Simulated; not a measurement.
# CH₄S₂Sn: two torsions

A grid of calculations on CH4S2Sn, SMILES C[S][Sn][SH], to see where the energy is lowest and how it rises around there.

Computed with an electronic-structure code. Level: RKS PBE0-D4/def2-SVP.

## 1. Starting geometry

SMILES `C[S][Sn][SH]`, 8 atoms, charge 0, spin multiplicity 1.

Atoms are counted from 1 here; the program's logs count them from 0.

Bond lengths: C1–S2 1.829 Å, C1–H5 1.108 Å, C1–H6 1.108 Å, C1–H7 1.108 Å, S2–Sn3 2.482 Å, Sn3–S4 2.489 Å, S4–H8 1.363 Å. Angles: S2–C1–H5 111.5°, S2–C1–H6 111.5°, S2–C1–H7 107.1°, H5–C1–H6 109.7°, H5–C1–H7 108.4°, H6–C1–H7 108.4°, C1–S2–Sn3 109.3°, S2–Sn3–S4 100.9°, Sn3–S4–H8 97.9°.

Geometry (Å):

```
C     0.29702    1.02673   -0.37905
S     0.76891    0.75266    1.36705
Sn    0.09316   -1.53585    2.04823
S    -0.93663   -2.37107   -0.05790
H    -0.80036    0.96248   -0.51872
H     0.80225    0.30809   -1.05489
H     0.62456    2.04990   -0.64825
H    -0.75671   -1.25013   -0.81228
```

This geometry comes from a loose relaxation at PBE in a small basis, which is not shown.

## 2. Geometry optimisation

File input.yaml:

```yaml
crystal:
  periodic: [false, false, false]
  atoms:
    - { symbol: C, position_ang: [0.297019, 1.026727, -0.379049] }
    - { symbol: S, position_ang: [0.768911, 0.752659, 1.367048] }
    - { symbol: Sn, position_ang: [0.093157, -1.535851, 2.048234] }
    - { symbol: S, position_ang: [-0.936629, -2.371071, -0.057903] }
    - { symbol: H, position_ang: [-0.800362, 0.962476, -0.518716] }
    - { symbol: H, position_ang: [0.802252, 0.308091, -1.054889] }
    - { symbol: H, position_ang: [0.62456, 2.049897, -0.648246] }
    - { symbol: H, position_ang: [-0.756708, -1.250129, -0.812281] }
basis:
  gaussian: { orbitals: def2-SVP }
hamiltonian:
  xc: pbe0
  dispersion: d4
output:
  forces: true
relax:
  f_tol: 0.003
  max_steps: 120
```

The run is started by

```sh
dft run input.yaml --threads 1 --pin off --max-ram 2560MiB --backend cpu --events-out ev --progress --plain --runs-dir out
```

Output:

```text
Warning: RAYON_NUM_THREADS=1 ignored (pool sized by the plan → 1); use --threads N
The last accepted step is kept in <dir> (removed where the run ends without a failure and the disk answers)
Engine: dft, x86_64-unknown-linux-gnu
Functional definition: PBE0
  parameter a = 0.25
  parameter kappa = 0.804
  parameter beta = 0.06672455060314922
  exchange = (1 - a)*pbe_x(kappa = kappa, mu = beta*pi^2/3) + a*exact_x
  correlation = pbe_c(beta = beta)
1102 factors; integrals over basis functions are off by at most 3.8e-4 eV
mean field evaluation 1: about -28586.3683 eV, gradient 3.5e1 eV
mean field evaluation 2: about -28581.8451 eV, gradient 5.0e1 eV
mean field evaluation 4: about -28589.8592 eV, gradient 2.3e0 eV
mean field evaluation 8: about -28589.9011 eV, gradient 8.2e-2 eV
mean field evaluation 16: about -28589.9011 eV, gradient 1.8e-5 eV
mean field -28589.90113257 eV, -1050.6594876911 hartree, gradient 1.8e-5 eV, S^2 0.000000; 0 other end points of the search recorded, 0 dependent functions left out
the calculation of the forces begins
reference -28589.90115721 eV, -1050.6594885965 hartree; 32, 32 occupied and 64, 64 virtual orbitals, 1102 factors
relax step   1: F+E_penalty+E_count = -28590.12027746 eV  Δ(F+E_penalty+E_count) = +0.000e0 eV  max|allowed force component| = 4.036e-1 eV/Å  Δτ_max = 0.0000 Å  (27 SCF iters, accepted)
these checks for a lower state are left out or cut short: starts, cluster_reference, orbital_swaps, neighbouring_geometries, increment
1102 factors; integrals over basis functions are off by at most 3.7e-4 eV
mean field -28589.90992456 eV, -1050.6598107904 hartree, gradient 8.6e-6 eV, S^2 0.000000; 0 other end points of the search recorded, 0 dependent functions left out
the calculation of the forces begins
reference -28589.90994911 eV, -1050.6598116927 hartree; 32, 32 occupied and 64, 64 virtual orbitals, 1102 factors
relax step   2: F+E_penalty+E_count = -28590.13216088 eV  Δ(F+E_penalty+E_count) = -1.188e-2 eV  max|allowed force component| = 2.238e-1 eV/Å  Δτ_max = 0.0588 Å  (31 SCF iters, accepted)
these checks for a lower state are left out or cut short: starts, cluster_reference, orbital_swaps, neighbouring_geometries, increment
1102 factors; integrals over basis functions are off by at most 3.6e-4 eV
mean field -28589.91605119 eV, -1050.6600359401 hartree, gradient 7.8e-6 eV, S^2 0.000000; 0 other end points of the search recorded, 0 dependent functions left out
the calculation of the forces begins
reference -28589.91607575 eV, -1050.6600368426 hartree; 32, 32 occupied and 64, 64 virtual orbitals, 1102 factors
relax step   3: F+E_penalty+E_count = -28590.13685000 eV  Δ(F+E_penalty+E_count) = -4.689e-3 eV  max|allowed force component| = 8.753e-2 eV/Å  Δτ_max = 0.0375 Å  (31 SCF iters, accepted)
these checks for a lower state are left out or cut short: starts, cluster_reference, orbital_swaps, neighbouring_geometries, increment
1102 factors; integrals over basis functions are off by at most 3.6e-4 eV
mean field evaluation 32: about -28589.8900 eV, gradient 1.7e-3 eV
mean field -28589.91690646 eV, -1050.6600673708 hartree, gradient 8.1e-6 eV, S^2 0.000000; 0 other end points of the search recorded, 0 dependent functions left out
the calculation of the forces begins
reference -28589.91693105 eV, -1050.6600682745 hartree; 32, 32 occupied and 64, 64 virtual orbitals, 1102 factors
relax step   4: F+E_penalty+E_count = -28590.13739709 eV  Δ(F+E_penalty+E_count) = -5.471e-4 eV  max|allowed force component| = 3.490e-2 eV/Å  Δτ_max = 0.0232 Å  (31 SCF iters, accepted)
these checks for a lower state are left out or cut short: starts, cluster_reference, orbital_swaps, neighbouring_geometries, increment
1102 factors; integrals over basis functions are off by at most 3.6e-4 eV
mean field -28589.91635550 eV, -1050.6600471232 hartree, gradient 2.4e-5 eV, S^2 0.000000; 0 other end points of the search recorded, 0 dependent functions left out
the calculation of the forces begins
reference -28589.91638007 eV, -1050.6600480262 hartree; 32, 32 occupied and 64, 64 virtual orbitals, 1102 factors
relax step   5: F+E_penalty+E_count = -28590.13727366 eV  Δ(F+E_penalty+E_count) = +1.234e-4 eV  max|allowed force component| = 3.836e-2 eV/Å  Δτ_max = 0.0164 Å  (24 SCF iters, rejected (line search))
these checks for a lower state are left out or cut short: starts, cluster_reference, orbital_swaps, neighbouring_geometries, increment
1102 factors; integrals over basis functions are off by at most 3.6e-4 eV
mean field -28589.91689143 eV, -1050.6600668184 hartree, gradient 1.6e-5 eV, S^2 0.000000; 0 other end points of the search recorded, 0 dependent functions left out
the calculation of the forces begins
reference -28589.91691601 eV, -1050.6600677217 hartree; 32, 32 occupied and 64, 64 virtual orbitals, 1102 factors
relax step   6: F+E_penalty+E_count = -28590.13756528 eV  Δ(F+E_penalty+E_count) = -1.682e-4 eV  max|allowed force component| = 9.277e-3 eV/Å  Δτ_max = 0.0080 Å  (24 SCF iters, accepted)
these checks for a lower state are left out or cut short: starts, cluster_reference, orbital_swaps, neighbouring_geometries, increment
1102 factors; integrals over basis functions are off by at most 3.6e-4 eV
mean field -28589.91679511 eV, -1050.6600632787 hartree, gradient 1.4e-5 eV, S^2 0.000000; 0 other end points of the search recorded, 0 dependent functions left out
the calculation of the forces begins
reference -28589.91681969 eV, -1050.6600641819 hartree; 32, 32 occupied and 64, 64 virtual orbitals, 1102 factors
relax step   7: F+E_penalty+E_count = -28590.13758525 eV  Δ(F+E_penalty+E_count) = -1.997e-5 eV  max|allowed force component| = 7.039e-4 eV/Å  Δτ_max = 0.0052 Å  (23 SCF iters, accepted)
1102 factors; integrals over basis functions are off by at most 3.6e-4 eV
mean field evaluation 64: about -28589.9166 eV, gradient 2.1e-1 eV
mean field -28589.91679511 eV, -1050.6600632787 hartree, gradient 1.4e-5 eV, S^2 0.000000; 1 other end points of the search recorded, 0 dependent functions left out
the calculation of the forces begins
reference -28589.91681969 eV, -1050.6600641819 hartree; 32, 32 occupied and 64, 64 virtual orbitals, 1102 factors
Total energy: -28590.13760983 eV, -1050.6681780699 hartree
Atom 0 at     0.295707     1.019855    -0.377854 Å, force     0.000123     0.000337     0.000419 eV/Å
Atom 1 at     0.759965     0.735145     1.353227 Å, force     0.000338    -0.000577     0.000338 eV/Å
Atom 2 at     0.093645    -1.522971     2.035308 Å, force    -0.000069     0.000596     0.000063 eV/Å
Atom 3 at    -0.929657    -2.347733    -0.044910 Å, force    -0.000159    -0.000224    -0.000079 eV/Å
Atom 4 at    -0.792851     0.955940    -0.520536 Å, force     0.000279    -0.000704    -0.000437 eV/Å
Atom 5 at     0.802128     0.315547    -1.053777 Å, force    -0.000653    -0.000078    -0.000187 eV/Å
Atom 6 at     0.619030     2.038580    -0.634237 Å, force    -0.000227     0.000042    -0.000058 eV/Å
Atom 7 at    -0.755767    -1.251564    -0.813023 Å, force     0.000369     0.000607    -0.000060 eV/Å
Dipole moment:     0.021583     0.111812    -0.067832 e Å
```

Wall time 22 s (1 thread of Intel Xeon 6975P-C (Granite Rapids), shared host); peak memory 0.24 GiB.

Relaxation path:

| step | energy from step 1 (eV) | largest force component (eV/Å) |
| --- | --- | --- |
| 1 | 0.0000 | 0.4036 |
| 2 | -0.0119 | 0.2238 |
| 3 | -0.0166 | 0.0875 |
| 4 | -0.0171 | 0.0349 |
| 5 | -0.0170 | 0.0384 |
| 6 | -0.0173 | 0.0093 |
| 7 | -0.0173 | 0.0007 |

Bonds that changed most:

| bond | before (Å) | after (Å) | change (Å) |
| --- | --- | --- | --- |
| S2–Sn3 | 2.482 | 2.451 | -0.030 |
| Sn3–S4 | 2.489 | 2.461 | -0.028 |
| C1–S2 | 1.829 | 1.815 | -0.015 |
| S4–H8 | 1.363 | 1.350 | -0.013 |
| C1–H6 | 1.108 | 1.100 | -0.009 |
| C1–H7 | 1.108 | 1.099 | -0.008 |
| C1–H5 | 1.108 | 1.100 | -0.008 |

## 3. Plan of the scan

First coordinate, dihedral S2–Sn3–S4–H8: 18 values from −180 to 160 °, periodic. Second coordinate, dihedral C1–S2–Sn3–S4: 18 values from −180 to 160 °, periodic.

Nothing else is relaxed (all other coordinates rigid). Energies count from the relaxed molecule at the same level. Points are written as (first, second).

Of the runs on the grid, 3 are shown in the steps below; the others differ only in the two coordinates.

## 4. Grid point (−80°, −160°)

File input.yaml:

```yaml
crystal:
  periodic: [false, false, false]
  atoms:
    - { symbol: C, position_ang: [0.295707, 1.019855, -0.377854] }
    - { symbol: S, position_ang: [0.759965, 0.735145, 1.353227] }
    - { symbol: Sn, position_ang: [0.093645, -1.522971, 2.035308] }
    - { symbol: S, position_ang: [0.076136, -1.276674, 4.483516] }
    - { symbol: H, position_ang: [-0.792851, 0.95594, -0.520536] }
    - { symbol: H, position_ang: [0.802128, 0.315547, -1.053777] }
    - { symbol: H, position_ang: [0.61903, 2.03858, -0.634237] }
    - { symbol: H, position_ang: [1.400718, -1.393028, 4.715389] }
basis:
  gaussian: { orbitals: def2-SVP }
hamiltonian:
  xc: pbe0
  dispersion: d4
output:
  forces: true
```

The run is started by

```sh
dft run input.yaml --threads 1 --pin off --max-ram 2560MiB --backend cpu --events-out ev --progress --plain --runs-dir out
```

Output:

```text
Warning: RAYON_NUM_THREADS=1 ignored (pool sized by the plan → 1); use --threads N
[... 7 set-up lines as earlier in the session ...]
1018 factors; integrals over basis functions are off by at most 1.1e-3 eV
mean field evaluation 1: about -28585.7639 eV, gradient 3.6e1 eV
mean field evaluation 2: about -28580.9934 eV, gradient 5.2e1 eV
mean field evaluation 4: about -28589.3965 eV, gradient 2.3e0 eV
mean field evaluation 8: about -28589.5223 eV, gradient 1.4e-1 eV
mean field evaluation 16: about -28589.5224 eV, gradient 7.6e-5 eV
mean field -28589.52237722 eV, -1050.6455686884 hartree, gradient 1.8e-5 eV, S^2 0.000000; 0 other end points of the search recorded, 0 dependent functions left out
the calculation of the forces begins
reference -28589.52240437 eV, -1050.6455696864 hartree; 32, 32 occupied and 64, 64 virtual orbitals, 1018 factors
Total energy: -28589.71902476 eV, -1050.6527953524 hartree
Atom 0 at     0.295707     1.019855    -0.377854 Å, force     0.028611    -0.325342    -0.155714 eV/Å
Atom 1 at     0.759965     0.735145     1.353227 Å, force     0.046612     0.384103     0.569151 eV/Å
Atom 2 at     0.093645    -1.522971     2.035308 Å, force    -0.198873    -0.224039    -0.692237 eV/Å
Atom 3 at     0.076136    -1.276674     4.483516 Å, force     0.025236     0.140301     0.366824 eV/Å
Atom 4 at    -0.792851     0.955940    -0.520536 Å, force     0.048707    -0.022406     0.004075 eV/Å
Atom 5 at     0.802128     0.315547    -1.053777 Å, force    -0.058182     0.011822    -0.049959 eV/Å
Atom 6 at     0.619030     2.038580    -0.634237 Å, force     0.018806    -0.018024     0.054407 eV/Å
Atom 7 at     1.400718    -1.393028     4.715389 Å, force     0.089083     0.053587    -0.096547 eV/Å
Dipole moment:     0.080549    -0.195273    -0.565923 e Å
```

Wall time 2.5 s (1 thread of Intel Xeon 6975P-C (Granite Rapids), shared host); peak memory 0.21 GiB.

That is 0.42 eV from the zero.

## 5. Point (80°, −180°)

input.yaml: that of step 4 with these lines changed.

```diff
@@ -6,3 +6,3 @@
     - { symbol: Sn, position_ang: [0.093645, -1.522971, 2.035308] }
-    - { symbol: S, position_ang: [0.076136, -1.276674, 4.483516] }
+    - { symbol: S, position_ang: [0.864489, -1.542987, 4.371992] }
     - { symbol: H, position_ang: [-0.792851, 0.95594, -0.520536] }
@@ -10,3 +10,3 @@
     - { symbol: H, position_ang: [0.61903, 2.03858, -0.634237] }
-    - { symbol: H, position_ang: [1.400718, -1.393028, 4.715389] }
+    - { symbol: H, position_ang: [-0.15826, -0.866392, 4.93593] }
 basis:
```

The run is started by

```sh
dft run input.yaml --threads 1 --pin off --max-ram 2560MiB --backend cpu --events-out ev --progress --plain --runs-dir out
```

Output:

```text
Warning: RAYON_NUM_THREADS=1 ignored (pool sized by the plan → 1); use --threads N
[... 7 set-up lines as earlier in the session ...]
1018 factors; integrals over basis functions are off by at most 1.1e-3 eV
mean field evaluation 1: about -28585.8339 eV, gradient 3.6e1 eV
mean field evaluation 2: about -28581.2236 eV, gradient 5.1e1 eV
mean field evaluation 4: about -28589.4446 eV, gradient 2.2e0 eV
mean field evaluation 8: about -28589.5708 eV, gradient 1.4e-1 eV
mean field evaluation 16: about -28589.5709 eV, gradient 6.4e-5 eV
mean field -28589.57090337 eV, -1050.6473519918 hartree, gradient 1.4e-5 eV, S^2 0.000000; 0 other end points of the search recorded, 0 dependent functions left out
the calculation of the forces begins
reference -28589.57093098 eV, -1050.6473530064 hartree; 32, 32 occupied and 64, 64 virtual orbitals, 1018 factors
Total energy: -28589.76743608 eV, -1050.6545744356 hartree
Atom 0 at     0.295707     1.019855    -0.377854 Å, force    -0.136718    -0.253581    -0.093532 eV/Å
Atom 1 at     0.759965     0.735145     1.353227 Å, force     0.217533     0.271867     0.536515 eV/Å
Atom 2 at     0.093645    -1.522971     2.035308 Å, force    -0.294407    -0.161834    -0.653385 eV/Å
Atom 3 at     0.864489    -1.542987     4.371992 Å, force     0.277310     0.036271     0.332147 eV/Å
Atom 4 at    -0.792851     0.955940    -0.520536 Å, force     0.035976    -0.016168    -0.038084 eV/Å
Atom 5 at     0.802128     0.315547    -1.053777 Å, force    -0.049419     0.005021    -0.005522 eV/Å
Atom 6 at     0.619030     2.038580    -0.634237 Å, force     0.010553    -0.015367     0.053357 eV/Å
Atom 7 at    -0.158260    -0.866392     4.935930 Å, force    -0.060828     0.133791    -0.131496 eV/Å
Dipole moment:    -0.406890    -0.025299    -0.501036 e Å
```

Run time: 2.5 s. Hardware: 1 thread of Intel Xeon 6975P-C (Granite Rapids), shared host; peak memory 0.21 GiB.

Energy on the map's scale: 0.37 eV.

## 6. The run at (−180°, 0°)

input.yaml: that of step 5 with these lines changed.

```diff
@@ -6,3 +6,3 @@
     - { symbol: Sn, position_ang: [0.093645, -1.522971, 2.035308] }
-    - { symbol: S, position_ang: [0.864489, -1.542987, 4.371992] }
+    - { symbol: S, position_ang: [-0.926807, -2.348861, -0.045862] }
     - { symbol: H, position_ang: [-0.792851, 0.95594, -0.520536] }
@@ -10,3 +10,3 @@
     - { symbol: H, position_ang: [0.61903, 2.03858, -0.634237] }
-    - { symbol: H, position_ang: [-0.15826, -0.866392, 4.93593] }
+    - { symbol: H, position_ang: [-1.277662, -3.58453, 0.368681] }
 basis:
```

The run is started by

```sh
dft run input.yaml --threads 1 --pin off --max-ram 2560MiB --backend cpu --events-out ev --progress --plain --runs-dir out
```

Output:

```text
Warning: RAYON_NUM_THREADS=1 ignored (pool sized by the plan → 1); use --threads N
[... 7 set-up lines as earlier in the session ...]
1020 factors; integrals over basis functions are off by at most 1.1e-3 eV
mean field evaluation 1: about -28586.1729 eV, gradient 3.6e1 eV
mean field evaluation 2: about -28581.5046 eV, gradient 5.2e1 eV
mean field evaluation 4: about -28589.8043 eV, gradient 2.4e0 eV
mean field evaluation 8: about -28589.9344 eV, gradient 1.6e-1 eV
mean field evaluation 16: about -28589.9345 eV, gradient 4.8e-5 eV
mean field -28589.93448667 eV, -1050.6607134316 hartree, gradient 4.8e-5 eV, S^2 0.000000; 0 other end points of the search recorded, 0 dependent functions left out
the calculation of the forces begins
reference -28589.93451329 eV, -1050.6607144099 hartree; 32, 32 occupied and 64, 64 virtual orbitals, 1020 factors
Total energy: -28590.14743843 eV, -1050.6685392643 hartree
Atom 0 at     0.295707     1.019855    -0.377854 Å, force    -0.038094     0.018886    -0.138002 eV/Å
Atom 1 at     0.759965     0.735145     1.353227 Å, force    -0.086114    -0.202605    -0.017859 eV/Å
Atom 2 at     0.093645    -1.522971     2.035308 Å, force     0.038595    -0.110414     0.247885 eV/Å
Atom 3 at    -0.926807    -2.348861    -0.045862 Å, force     0.015002     0.355200    -0.375650 eV/Å
Atom 4 at    -0.792851     0.955940    -0.520536 Å, force     0.038227    -0.064362    -0.002910 eV/Å
Atom 5 at     0.802128     0.315547    -1.053777 Å, force    -0.063857    -0.023334     0.030631 eV/Å
Atom 6 at     0.619030     2.038580    -0.634237 Å, force     0.009632     0.010040     0.016889 eV/Å
Atom 7 at    -1.277662    -3.584530     0.368681 Å, force     0.086609     0.016589     0.239015 eV/Å
Dipole moment:    -0.063204    -0.216208     0.067001 e Å
```

Wall time 2.5 s (1 thread of Intel Xeon 6975P-C (Granite Rapids), shared host); peak memory 0.21 GiB.

On the map this point reads −0.010 eV.

## 7. All points together

324 points were computed. Energies in eV, from the relaxed molecule at the same level; the table lists every other line.

| dihedral C1–S2–Sn3–S4 (°) ↓, dihedral S2–Sn3–S4–H8 (°) → | −180 | −140 | −100 | −60 | −20 | 20 | 60 | 100 | 140 |
| --- | --- | --- | --- | --- | --- | --- | --- | --- | --- |
| 140 | 0.26 | 0.44 | 0.61 | 0.44 | 0.21 | 0.25 | 0.48 | 0.53 | 0.33 |
| 100 | 0.42 | 0.63 | 0.89 | 0.69 | 0.40 | 0.43 | 0.74 | 0.83 | 0.55 |
| 60 | 0.28 | 0.40 | 0.62 | 0.53 | 0.30 | 0.29 | 0.53 | 0.66 | 0.44 |
| 20 | 0.03 | 0.14 | 0.29 | 0.22 | 0.07 | 0.07 | 0.24 | 0.32 | 0.15 |
| −20 | 0.03 | 0.15 | 0.32 | 0.24 | 0.07 | 0.07 | 0.22 | 0.29 | 0.14 |
| −60 | 0.28 | 0.44 | 0.66 | 0.53 | 0.29 | 0.30 | 0.53 | 0.62 | 0.40 |
| −100 | 0.42 | 0.55 | 0.83 | 0.74 | 0.43 | 0.40 | 0.69 | 0.89 | 0.63 |
| −140 | 0.26 | 0.33 | 0.53 | 0.48 | 0.25 | 0.21 | 0.44 | 0.61 | 0.44 |
| −180 | 0.15 | 0.24 | 0.38 | 0.29 | 0.11 | 0.11 | 0.29 | 0.38 | 0.24 |

On the same grid, dipole moment (D):

```
dihedral C1–S2–Sn3–S4 (°) ↓, dihedral S2–Sn3–S4–H8 (°) →  −180  −140  −100   −60   −20    20    60   100   140
                                                     140  2.95  3.15  3.34  3.04  2.57  2.31  2.47  2.70  2.77
                                                     100  2.66  2.95  3.19  2.85  2.24  1.72  1.75  2.13  2.33
                                                      60  2.09  2.38  2.55  2.35  1.77  1.11  0.90  1.27  1.66
                                                      20  1.30  1.47  1.53  1.40  1.03  0.56  0.34  0.55  0.94
                                                     −20  1.30  0.94  0.55  0.34  0.56  1.03  1.40  1.53  1.47
                                                     −60  2.09  1.66  1.28  0.90  1.11  1.77  2.35  2.55  2.38
                                                    −100  2.66  2.33  2.13  1.75  1.72  2.24  2.85  3.19  2.95
                                                    −140  2.95  2.77  2.70  2.47  2.31  2.57  3.04  3.34  3.15
                                                    −180  3.10  3.12  3.17  2.93  2.62  2.62  2.93  3.17  3.12
```

Energy (eV) at eleven even steps along the easiest path on the interpolated surface, from its minimum near (−180°, 0°): −0.01, 0.01, 0.08, 0.15, 0.24, 0.27, 0.24, 0.16, 0.09, 0.03, 0.00.

## 8. Outcome

| quantity | value |
| --- | --- |
| lowest point | (−180°, 0°), −0.010 eV |
| highest computed point | (−100°, 100°), 0.90 eV above the lowest |
| dipole moment (D) | 0.34 at (60°, 20°) to 3.34 at (−100°, 140°); 1.13 at the lowest point |
| time for the whole task | 15 min on 1 thread, shared host |

The lowest computed point is at (−180°, 0°), −0.010 eV from the relaxed molecule at the same level. Higher local minima lie near (0°, 0°) (0.010 eV above the lowest at that grid point); (0°, −180°) (0.08 eV above the lowest at that grid point); (−180°, −180°) (0.16 eV above the lowest at that grid point). The highest computed point, (−100°, 100°), lies 0.90 eV above the lowest. On the interpolated surface the easiest way out of the lowest well to the well at (0°, 0°) passes a barrier of about 0.27 eV. Round the minimum the two coordinates are nearly uncoupled.
